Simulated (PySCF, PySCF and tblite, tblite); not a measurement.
# propiophenone (C₉H₁₀O): conformers and averaged spectra, part 3 of 3

PySCF and tblite. Atoms count from 0. The steps go on from the part before.

### Step 13. Shieldings, conformer 2: BLYP/pcSseg-1

What the job is given:

```
{"job": {"xc": "BLYP", "basis": "pcSseg-1", "scf": {"guess": "atom"}, "kind": "nmr", "pop": false}, "charge": 0, "multiplicity": 1}
C     -2.716902     0.671082     0.100603
C     -2.156773    -0.747148     0.194891
C     -0.963947    -0.940552    -0.717568
O     -1.091373    -1.493473    -1.788776
C      0.368956    -0.395636    -0.302275
C      1.415459    -0.459986    -1.231819
C      2.677144     0.024462    -0.909443
C      2.910600     0.577406     0.351141
C      1.877742     0.644028     1.284686
C      0.611898     0.161377     0.959703
H     -3.612404     0.778701     0.729621
H     -1.983690     1.425399     0.423883
H     -3.002392     0.905492    -0.935423
H     -1.889449    -0.985354     1.236405
H     -2.913050    -1.475251    -0.130846
H      1.202300    -0.901850    -2.207374
H      3.486114    -0.027910    -1.641456
H      3.902696     0.957579     0.606949
H      2.059119     1.073569     2.272428
H     -0.187197     0.218746     1.701637
```

Log:

```text
final grid: 165800 points
cycle   1  E = -423.1686671548  dE =  2.776e+00  |g| = 1.796e+00  |ddm| = 4.998e+00
cycle   2  E = -422.1013958160  dE =  1.067e+00  |g| = 2.681e+00  |ddm| = 5.737e+00
cycle   3  E = -423.9406180955  dE = -1.839e+00  |g| = 5.076e-01  |ddm| = 4.628e+00
cycle   4  E = -423.9570766776  dE = -1.646e-02  |g| = 4.123e-01  |ddm| = 8.791e-01
cycle   5  E = -423.9911726996  dE = -3.410e-02  |g| = 5.829e-02  |ddm| = 5.256e-01
cycle   6  E = -423.9917350327  dE = -5.623e-04  |g| = 3.036e-02  |ddm| = 1.026e-01
cycle   7  E = -423.9919428504  dE = -2.078e-04  |g| = 1.075e-02  |ddm| = 3.478e-02
cycle   8  E = -423.9919721078  dE = -2.926e-05  |g| = 4.124e-03  |ddm| = 1.604e-02
cycle   9  E = -423.9919768505  dE = -4.743e-06  |g| = 1.027e-03  |ddm| = 5.018e-03
cycle  10  E = -423.9919770924  dE = -2.419e-07  |g| = 3.512e-04  |ddm| = 1.148e-03
cycle  11  E = -423.9919771118  dE = -1.943e-08  |g| = 2.105e-04  |ddm| = 5.531e-04
cycle  12  E = -423.9919771229  dE = -1.114e-08  |g| = 7.371e-05  |ddm| = 2.639e-04
cycle  13  E = -423.9919771237  dE = -7.097e-10  |g| = 6.097e-05  |ddm| = 1.089e-04
cycle  14  E = -423.9919771245  dE = -7.935e-10  |g| = 1.221e-05  |ddm| = 5.657e-05
converged SCF energy = -423.9919771245

GIAO shielding tensors (ppm)
atom      isotropic    diamagn.    paramagn.     s11        s22        s33       span
  0 C      159.255     245.443     -86.188    148.993    153.414    175.358     26.365
  1 C      137.745     253.624    -115.879    117.541    133.610    162.085     44.545
  2 C      -26.875     246.880    -273.754   -111.982    -52.722     84.080    196.063
  3 O     -307.811     402.297    -710.108   -882.826   -376.578    335.971   1218.797
  4 C       38.265     261.817    -223.552    -54.395     16.508    152.682    207.077
  5 C       42.231     247.759    -205.528    -64.362     16.516    174.538    238.900
  6 C       42.136     253.662    -211.527    -66.678     30.022    163.064    229.741
  7 C       38.484     252.807    -214.323    -72.660     25.116    162.995    235.654
  8 C       43.360     252.681    -209.321    -66.392     33.397    163.077    229.469
  9 C       42.229     253.887    -211.658    -54.824     22.075    159.435    214.259
 10 H       30.009      27.013       2.996     26.610     26.936     36.481      9.870
 11 H       30.032      31.788      -1.756     25.500     30.916     33.681      8.181
 12 H       30.149      29.054       1.095     26.387     28.480     35.579      9.192
 13 H       28.068      32.919      -4.850     24.929     28.913     30.363      5.433
 14 H       29.158      29.252      -0.094     25.978     27.897     33.600      7.623
 15 H       23.120      33.516     -10.395     18.865     23.127     27.368      8.502
 16 H       23.963      29.120      -5.157     20.747     24.150     26.991      6.244
 17 H       24.006      28.658      -4.652     21.151     23.881     26.985      5.834
 18 H       24.068      30.507      -6.439     20.923     23.948     27.334      6.411
 19 H       23.689      35.282     -11.593     20.106     22.021     28.941      8.834
```

It took 49 s on 1 thread of Arm Neoverse V2, shared host; peak memory 1.2 GiB.

Key values: HOMO -5.51 eV, LUMO -2.38 eV; dipole 2.93 D.

### Step 14. The ensemble: properties at BLYP/pcSseg-1

What the job is given:

```
{"job": {"study": "conf", "smiles": "CCC(=O)c1ccccc1", "search": {"seed": 649, "n_embed": 90, "ff_keep": 18, "window": 3.0, "nmax": 7, "temps": [250, 273.15, 298.15, 323.15, 373.15], "t_ref": 298.15, "order": 0.001, "geom": true}, "level": {"nmr": {"xc": "BLYP", "basis": "pcSseg-1", "scf": {"guess": "atom"}}, "change": "BLYP/pcSseg-1; guess atom", "top": 4}, "kind": "conf"}, "charge": 0, "multiplicity": 1}
C     -3.440261     0.110421    -0.207634
C     -2.109536    -0.277726     0.403848
C     -0.993275    -0.359852    -0.615365
O     -1.204295    -0.146427    -1.789730
C      0.384387    -0.713433    -0.144165
C      0.692012    -0.968266     1.198286
C      1.994838    -1.289886     1.572283
C      3.000332    -1.359196     0.609435
C      2.701860    -1.107640    -0.731121
C      1.402100    -0.786810    -1.104003
H     -3.748534    -0.618859    -0.970540
H     -4.224948     0.165703     0.560673
H     -3.372965     1.086938    -0.708168
H     -1.806398     0.435933     1.189667
H     -2.174903    -1.255426     0.913496
H     -0.084893    -0.917025     1.963420
H      2.226966    -1.486492     2.621550
H      4.022006    -1.610715     0.904731
H      3.489362    -1.162368    -1.486263
H      1.136664    -0.584368    -2.143805
```

Log:

```text
conformer  sym    E(xTB)   E(DFT)   G(298.15 K)  weight  dipole/D
    1     Cs      0.000    0.000    0.000   0.8628    2.808
    2     C1      0.350    1.011    1.090   0.1372    2.929

mean shielding (ppm) by class
class atoms           250 K   273.15 K   298.15 K   323.15 K   373.15 K
  0 C  0            164.889    164.769    164.645    164.527    164.314
  1 C  1            139.918    139.872    139.824    139.778    139.696
  2 C  2            -25.052     -25.09     -25.13    -25.168    -25.238
  3 O  3           -294.362   -294.647   -294.943   -295.224   -295.734
  4 C  4             36.664     36.698     36.734     36.767     36.828
  5 C  5,9           43.389     43.364     43.339     43.314      43.27
  6 C  6,8           42.929     42.925     42.921     42.917      42.91
  7 C  7             38.536     38.535     38.534     38.533     38.531
  8 H  10,11,12      30.144     30.142     30.141     30.139     30.136
  9 H  13,14          28.44     28.444     28.447     28.451     28.458
 10 H  15,19         23.366     23.367     23.368     23.369      23.37
 11 H  16,18         24.026     24.025     24.025     24.025     24.025
 12 H  17            24.014     24.013     24.013     24.013     24.013
```

Wall time 96 s (1 thread of Arm Neoverse V2, shared host). This counts the runs that the step sums up.

Against the first level, at 298 K (shifts, ppm; largest changes first):

```tsv
atoms	PBE0/pcSseg-1 in chloroform	BLYP/pcSseg-1	change
O3	602.9	628.6	+25.7
C2	206.0	200.4	-5.5
C7	140.9	136.8	-4.2
C5, C9	135.2	132.0	-3.2
C6, C8	135.0	132.4	-2.6
C4	139.8	138.6	-1.2
C1	34.8	35.5	+0.7
C0	10.1	10.7	+0.6
H17	7.84	7.35	-0.49
H16, H18	7.77	7.34	-0.43
```

Weights: from PBE0/def2-SVPD in chloroform energies 1: 88 %, 2: 12 %; from BLYP/pcSseg-1 energies 1: 86 %, 2: 14 % (with a dispersion term where the level has one and the same thermal terms, so they don't follow from the SCF energies alone). Times: 4.5 min and 96 s.

### Step 15. What came out

This closing draws on all 3 parts.

| quantity | value |
| --- | --- |
| conformers | 2; the first in weight is no. 1 (Cs), 88 % at 298 K |
| root-mean-square dipole | 3.94 D |
| averaged 13C shifts (PBE0/pcSseg-1 in chloroform) | 206.0, 140.9, 139.8, 135.2, 135.0, 34.8, 10.1 ppm |
| averaged 1H shifts (PBE0/pcSseg-1 in chloroform) | 8.36, 7.84, 7.77, 3.04, 1.24 ppm |

At 298 K conformer 1 holds 88 % of the ensemble (91 % at 250 K, 82 % at 373 K). Among conformers over 5 %, C0 differs by 5.7 ppm, while the average moves by 0.5 ppm from 250 to 373 K. Against 5 measured 1H shifts the average misses by 0.29 ppm, the leading conformer alone by 0.29 ppm. Against 2 measured 13C shifts the average misses by 2.4 ppm, the leading conformer alone by 2.0 ppm. Vibration is missing from the shifts, so part of that gap is not the functional's. Between PBE0/pcSseg-1 in chloroform and BLYP/pcSseg-1, O3 changes most, by 25.7 ppm; the energies behind both averages, dispersion terms included where typed, rank the same conformer first.
